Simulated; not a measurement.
# CH2ClNSe (SMILES NC(Cl)=[Se]) at PBE/def2-SVP

What is the energy change on altering one bond length of CH2ClNSe at PBE/def2-SVP? 

The calculation is run with an electronic-structure code.

120 further runs of the same task are left out: 120 set aside as unsound or not needed. Runs told in other sessions of the task aren't counted.

**1. Starting point**

CH2ClNSe: 6 atoms, total charge 0, spin state singlet. As SMILES, `NC(Cl)=[Se]`. Geometry: relaxed at PBE0-D4/def2-TZVP. This is one conformer, not always the lowest.

Bond lengths: N1–C2 1.331 Å, C2–Cl3 1.738 Å, C2–Se4 1.777 Å, N1–H5 1.006 Å, N1–H6 1.006 Å. Angles: N1–C2–Cl3 111.3°, N1–C2–Se4 125.7°, Cl3–C2–Se4 123.1°, C2–N1–H5 121.6°, C2–N1–H6 118.3°, H5–N1–H6 120.1°.

**2. A single-point energy at PBE/def2-SVP**

Input file input.yaml:

```yaml
crystal:
  periodic: [false, false, false]
  atoms:
    - {symbol: "N", position_ang: [-0.536000, 0.516800, 0.164200]}
    - {symbol: C, position_ang: [0.388900, -0.379500, -0.171400]}
    - {symbol: Cl, position_ang: [1.079300, -1.129200, 1.235900]}
    - {symbol: Se, position_ang: [0.883700, -0.787400, -1.828700]}
    - {symbol: H, position_ang: [-0.768000, 0.699100, 1.126000]}
    - {symbol: H, position_ang: [-1.005800, 1.016200, -0.572200]}
basis:
  gaussian: {orbitals: def2-SVP}
hamiltonian: {xc: {name: PBE}}
accuracy: high
output: {orbitals: {seedname: orbitals}}
```

The run is started by

```console
$ dft run input.yaml --threads 1 --pin off --max-ram 2610MiB --events-out events.jsonl --progress --plain --runs-dir runs
```

Standard output:

```text
Warning: RAYON_NUM_THREADS=1 ignored (pool sized by the plan → 1); use --threads N
Functional definition: PBE
  name "PBE"
  parameter kappa = 0.804
  parameter beta = 0.06672455060314922
  exchange = pbe_x(kappa = kappa, mu = beta*pi^2/3)
  correlation = pbe_c(beta = beta)
1816 factors; integrals over basis functions are off by at most 9.1e-9 eV
mean field evaluation 1: about -80393.8994 eV, gradient 5.4e1 eV
mean field evaluation 2: about -80369.5002 eV, gradient 1.1e2 eV
mean field evaluation 4: about -80399.4150 eV, gradient 1.4e1 eV
mean field evaluation 8: about -80400.0282 eV, gradient 3.4e-1 eV
mean field evaluation 16: about -80400.0271 eV, gradient 2.4e-5 eV
mean field -80400.02708872 eV, -2954.6464984147 hartree, gradient 3.5e-8 eV, S^2 0.000000; 0 other end points of the search recorded, 0 dependent functions left out
reference -80400.02709115 eV, -2954.6464985040 hartree; 33, 33 occupied and 55, 55 virtual orbitals, 1816 factors
Total energy: -80400.02709115 eV, -2954.6464985040 hartree
```

Wall time 2 s (1 thread of AMD EPYC 9R45 (Zen 5), shared host); peak memory 0.22 GiB.

**3. The distorted shape, same level**

Input file molecule.yaml:

```yaml
basis:
  gaussian:
    orbitals: def2-SVP
crystal:
  periodic: [false, false, false]
  atoms:
    - {symbol: N, position_ang: [-0.684427, 0.639160, 0.661348]}
    - {symbol: C, position_ang: [0.240473, -0.257140, 0.325748]}
    - {symbol: Cl, position_ang: [0.930873, -1.006840, 1.733048]}
    - {symbol: Se, position_ang: [0.883700, -0.787400, -1.828700]}
    - {symbol: H, position_ang: [-0.916427, 0.821460, 1.623148]}
    - {symbol: H, position_ang: [-1.154227, 1.138560, -0.075052]}
hamiltonian:
  xc: pbe
accuracy: high
output: {orbitals: {seedname: orbitals}}
```

The run is started by

```console
$ dft run molecule.yaml --threads 1 --pin off --max-ram 2610MiB --events-out events.jsonl --progress --plain --runs-dir runs
```

Standard output:

```text
Warning: RAYON_NUM_THREADS=1 ignored (pool sized by the plan → 1); use --threads N
Functional definition: PBE
  name "PBE"
  parameter kappa = 0.804
  parameter beta = 0.06672455060314922
  exchange = pbe_x(kappa = kappa, mu = beta*pi^2/3)
  correlation = pbe_c(beta = beta)
1793 factors; integrals over basis functions are off by at most 4.8e-9 eV
mean field evaluation 1: about -80393.2743 eV, gradient 4.9e1 eV
mean field evaluation 2: about -80375.5185 eV, gradient 9.4e1 eV
mean field evaluation 4: about -80396.8718 eV, gradient 2.2e1 eV
mean field evaluation 8: about -80398.3383 eV, gradient 2.8e-1 eV
mean field evaluation 16: about -80398.3375 eV, gradient 1.6e-5 eV
mean field -80398.33747245 eV, -2954.5844061622 hartree, gradient 9.1e-8 eV, S^2 0.000000; 0 other end points of the search recorded, 0 dependent functions left out
reference -80398.33747498 eV, -2954.5844062550 hartree; 33, 33 occupied and 55, 55 virtual orbitals, 1793 factors
Total energy: -80398.33747498 eV, -2954.5844062550 hartree
```

Run time: 1.8 s. Hardware: 1 thread of AMD EPYC 9R45 (Zen 5), shared host; peak memory 0.21 GiB.

**4. Outcome**

At PBE/def2-SVP:

| quantity | value |
| --- | --- |
| first shape: total energy | -2954.64650 Eh |
| first shape: HOMO energy | -4.89 eV |
| first shape: LUMO energy | -2.04 eV |
| first shape: HOMO–LUMO gap | 2.85 eV |
| distorted shape: total energy | -2954.58441 Eh |
| distorted shape: HOMO energy | -4.40 eV |
| distorted shape: LUMO energy | -2.79 eV |
| distorted shape: HOMO–LUMO gap | 1.61 eV |
| energy change with the C2–Se4 bond stretched from 1.777 to 2.310 Å | 1.690 eV |

In words: With the C2–Se4 bond stretched from 1.777 to 2.310 Å the energy rises by 1.69 eV (39 kcal/mol). The first shape isn't relaxed at this level, so the change isn't measured from a minimum.
